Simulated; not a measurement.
# Cf⁴⁺ in [Rn] 5f7.5 7s0.5: an all-electron calculation

Wanted: eigenvalues, radial structure and energy terms of the californium ion Cf4+.

Program: a radial shooting solver on a logarithmic mesh, Libxc functionals. Level of theory: scalar-relativistic Kohn-Sham, LDA (Slater exchange, Perdew-Wang correlation), spin-polarised, spherical densities, finite nucleus; open shells are filled with parallel spins first. These are calculated values, not measurements, unless marked.

**1. The atom as given**

```
element            : californium (Z = 98)
charge             : +4
electrons          : 94
configuration      : [Rn] 5f7.5 7s0.5
nuclear rms radius : 5.8435 fm
```

In the logs a row gives level, spin channel, occupation and eigenvalue; Etot, Ekin, Encl (electron-nucleus), Eh (Hartree) and Exc are energies, all in hartree; err is the last residual, it the number of iterations.

**2. The run**

Settings of this run:

```text
Z 98
configuration [Rn] 5f7.5 7s0.5 6d0 7p0
relativity scalar-relativistic
functional lda,pw
spin polarised
nucleus finite rms 5.8435 fm
c 137.035999084
```

Started as:

```bash
python run_ks.py task.json out
```

All runs below come from this command, one after another.

Output:

```text
1s      1   1.0000       -4977.31026623
2s      1   1.0000        -955.55462118
2p      1   3.0000        -775.97077782
3s      1   1.0000        -247.51547099
3p      1   3.0000        -198.38582816
3d      1   5.0000        -159.69587945
4s      1   1.0000         -66.69768837
4p      1   3.0000         -50.68168337
4d      1   5.0000         -35.96680380
4f      1   7.0000         -20.89152470
5s      1   1.0000         -16.71846700
5p      1   3.0000         -11.59800264
5d      1   5.0000          -6.59578218
5f      1   7.0000          -1.99666271
6s      1   1.0000          -3.85070016
6p      1   3.0000          -2.54913329
7s      1   0.5000          -1.29666221
6d      1   0.0000          -1.37728538
7p      1   0.0000          -0.96828069
1s      2   1.0000       -4977.30997684
2s      2   1.0000        -955.55226696
2p      2   3.0000        -775.96854374
3s      2   1.0000        -247.48123004
3p      2   3.0000        -198.35005939
3d      2   5.0000        -159.66667603
4s      2   1.0000         -66.67235966
4p      2   3.0000         -50.65804584
4d      2   5.0000         -35.94072358
4f      2   7.0000         -20.85542546
5s      2   1.0000         -16.61018019
5p      2   3.0000         -11.46510438
5d      2   5.0000          -6.44504254
5f      2   0.5000          -1.84995037
6s      2   1.0000          -3.72182133
6p      2   3.0000          -2.45284100
7s      2   0.0000          -1.25271754
6d      2   0.0000          -1.31911237
7p      2   0.0000          -0.93283460
Etot -32893.84919017633
Ekin 39748.46864049277
Encl -84093.40624389585
Eh 11963.527964120074
Exc -512.4395508933208
err 1.3000707503623363e-08
it 15
```

It took 0.34 s on 1 thread of Arm Neoverse V2, shared host; peak memory 0.24 GiB.

Residual by iteration: 3.0e+01, 1.5e+01, 1.4e+00, 1.1e+00, 2.6e-01, 5.5e-02, 4.4e-03, 3.2e-03, 1.7e-04, 7.1e-05, 5.5e-06, 4.1e-06, 3.3e-08, 1.3e-08, 1.3e-08.

**3. Radial structure**

Radial moments (bohr):

| level | occupation | energy (eV) | <r> | outermost maximum (interpolated) | 90 % within | nodes |
| --- | --- | --- | --- | --- | --- | --- |
| 1s up | 1 | -135440 | 0.01241 | 0.00722 | 0.0231 | 0 |
| 1s down | 1 | -135440 | 0.01241 | 0.00722 | 0.0231 | 0 |
| 2s up | 1 | -26002 | 0.05202 | 0.0437 | 0.0815 | 1 |
| 2s down | 1 | -26002 | 0.05202 | 0.0437 | 0.0815 | 1 |
| 2p up | 3 | -21115 | 0.04937 | 0.0381 | 0.0809 | 0 |
| 2p down | 3 | -21115 | 0.04937 | 0.0381 | 0.0809 | 0 |
| 3s up | 1 | -6735.2 | 0.1344 | 0.124 | 0.198 | 2 |
| 3s down | 1 | -6734.3 | 0.1344 | 0.124 | 0.198 | 2 |
| 3p up | 3 | -5398.4 | 0.1401 | 0.129 | 0.210 | 1 |
| 3p down | 3 | -5397.4 | 0.1401 | 0.129 | 0.210 | 1 |
| 3d up | 5 | -4345.5 | 0.1279 | 0.105 | 0.198 | 0 |
| 3d down | 5 | -4344.8 | 0.1278 | 0.105 | 0.198 | 0 |
| 4s up | 1 | -1814.9 | 0.2891 | 0.276 | 0.413 | 3 |
| 4s down | 1 | -1814.2 | 0.2891 | 0.276 | 0.413 | 3 |
| 4p up | 3 | -1379.1 | 0.3142 | 0.298 | 0.453 | 2 |
| 4p down | 3 | -1378.5 | 0.3142 | 0.298 | 0.453 | 2 |
| 4d up | 5 | -978.71 | 0.3249 | 0.300 | 0.479 | 1 |
| 4d down | 5 | -978.00 | 0.3248 | 0.300 | 0.479 | 1 |
| 4f up | 7 | -568.49 | 0.3157 | 0.257 | 0.485 | 0 |
| 4f down | 7 | -567.51 | 0.3155 | 0.257 | 0.485 | 0 |
| 5s up | 1 | -454.93 | 0.5891 | 0.563 | 0.830 | 4 |
| 5s down | 1 | -451.99 | 0.5878 | 0.563 | 0.828 | 4 |
| 5p up | 3 | -315.60 | 0.6660 | 0.629 | 0.946 | 3 |
| 5p down | 3 | -311.98 | 0.6645 | 0.628 | 0.943 | 3 |
| 5d up | 5 | -179.48 | 0.7686 | 0.703 | 1.11 | 2 |
| 5d down | 5 | -175.38 | 0.7672 | 0.701 | 1.11 | 2 |
| 6s up | 1 | -104.78 | 1.258 | 1.17 | 1.78 | 5 |
| 6s down | 1 | -101.28 | 1.268 | 1.17 | 1.79 | 5 |
| 6p up | 3 | -69.365 | 1.528 | 1.39 | 2.18 | 4 |
| 6p down | 3 | -66.745 | 1.548 | 1.40 | 2.21 | 4 |
| 5f up | 7 | -54.332 | 1.058 | 0.854 | 1.64 | 1 |
| 5f down | 0.5 | -50.340 | 1.074 | 0.853 | 1.68 | 1 |
| 6d up | 0 | -37.478 | 2.090 | 1.83 | 3.03 | 3 |
| 6d down | 0 | -35.895 | 2.127 | 1.86 | 3.09 | 3 |
| 7s up | 0.5 | -35.284 | 2.723 | 2.56 | 3.81 | 6 |
| 7s down | 0 | -34.088 | 2.758 | 2.59 | 3.86 | 6 |
| 7p up | 0 | -26.348 | 3.304 | 3.14 | 4.62 | 5 |
| 7p down | 0 | -25.384 | 3.371 | 3.19 | 4.72 | 5 |

The radial density on a logarithmic grid:

| r (bohr) | 4πr²ρ (e/bohr) |
| --- | --- |
| 0.000512 | 13.19 |
| 0.000815 | 24.02 |
| 0.00130 | 41.97 |
| 0.00205 | 68.51 |
| 0.00325 | 103.0 |
| 0.00517 | 134.5 |
| 0.00823 | 144.1 |
| 0.0130 | 129.3 |
| 0.0206 | 137.4 |
| 0.0328 | 189.5 |
| 0.0522 | 174.8 |
| 0.0824 | 167.3 |
| 0.131 | 174.4 |
| 0.208 | 125.2 |
| 0.331 | 114.7 |
| 0.523 | 49.60 |
| 0.832 | 33.84 |
| 1.32 | 14.16 |
| 2.10 | 3.090 |
| 3.32 | 0.2484 |

Electron localisation function: r (bohr), ELF and a bar.

```
 0.000512  1.00 ##############################
 0.000815  1.00 ##############################
  0.00130  1.00 ##############################
  0.00205  1.00 ##############################
  0.00325  1.00 ##############################
  0.00517  0.99 ##############################
  0.00823  0.90 ###########################
   0.0130  0.50 ###############
   0.0206  0.38 ###########
   0.0328  0.72 ######################
   0.0522  0.55 ################
   0.0824  0.45 ##############
    0.131  0.65 ####################
    0.208  0.40 ############
    0.331  0.66 ####################
    0.523  0.39 ############
    0.832  0.55 #################
     1.32  0.53 ################
     2.10  0.35 ###########
     3.32  0.13 ####
```

Radial Coulomb (F) and exchange (G) integrals, eV:

| integral | shells | value |
| --- | --- | --- |
| F0 | 7s, 7s | 8.975 |
| F0 | 7s, 5f | 11.214 |
| G3 | 7s, 5f | 0.741 |
| F0 | 7s, 6p | 10.658 |
| G1 | 7s, 6p | 1.275 |
| F0 | 7s, 6s | 10.977 |
| G0 | 7s, 6s | 0.575 |
| F0 | 7s, 6d | 9.928 |
| G2 | 7s, 6d | 3.400 |
| F0 | 5f, 5f | 23.296 |

X-ray form factor f at sin θ/λ (1/Å): 0.05: 93.13, 0.15: 87.09, 0.25: 78.31, 0.4: 65.78, 0.6: 53.53, 1: 38.28, 1.5: 26.97.

**4. Summary of results**

```
                        quantity                   value
                    total energy     -32893.8492 hartree
exchange-correlation share of it                  1.56 %
                            −T/E                  1.2084
          highest occupied level       7s up, -35.284 eV
    most extended occupied level  7s up, <r> = 2.72 bohr
 radius at density 0.001 e/bohr³               3.57 bohr
    maxima of the radial density                       4
```

7 principal shells are occupied and 4 maxima appear in the radial density; where shells overlap, one shows as a shoulder or not at all. −T/E is 1.208: with relativity the kinetic term as defined here no longer equals −E. This is not the tabulated ground configuration, so its levels and sizes aren't those of the ground state, and no measured value stands beside it.
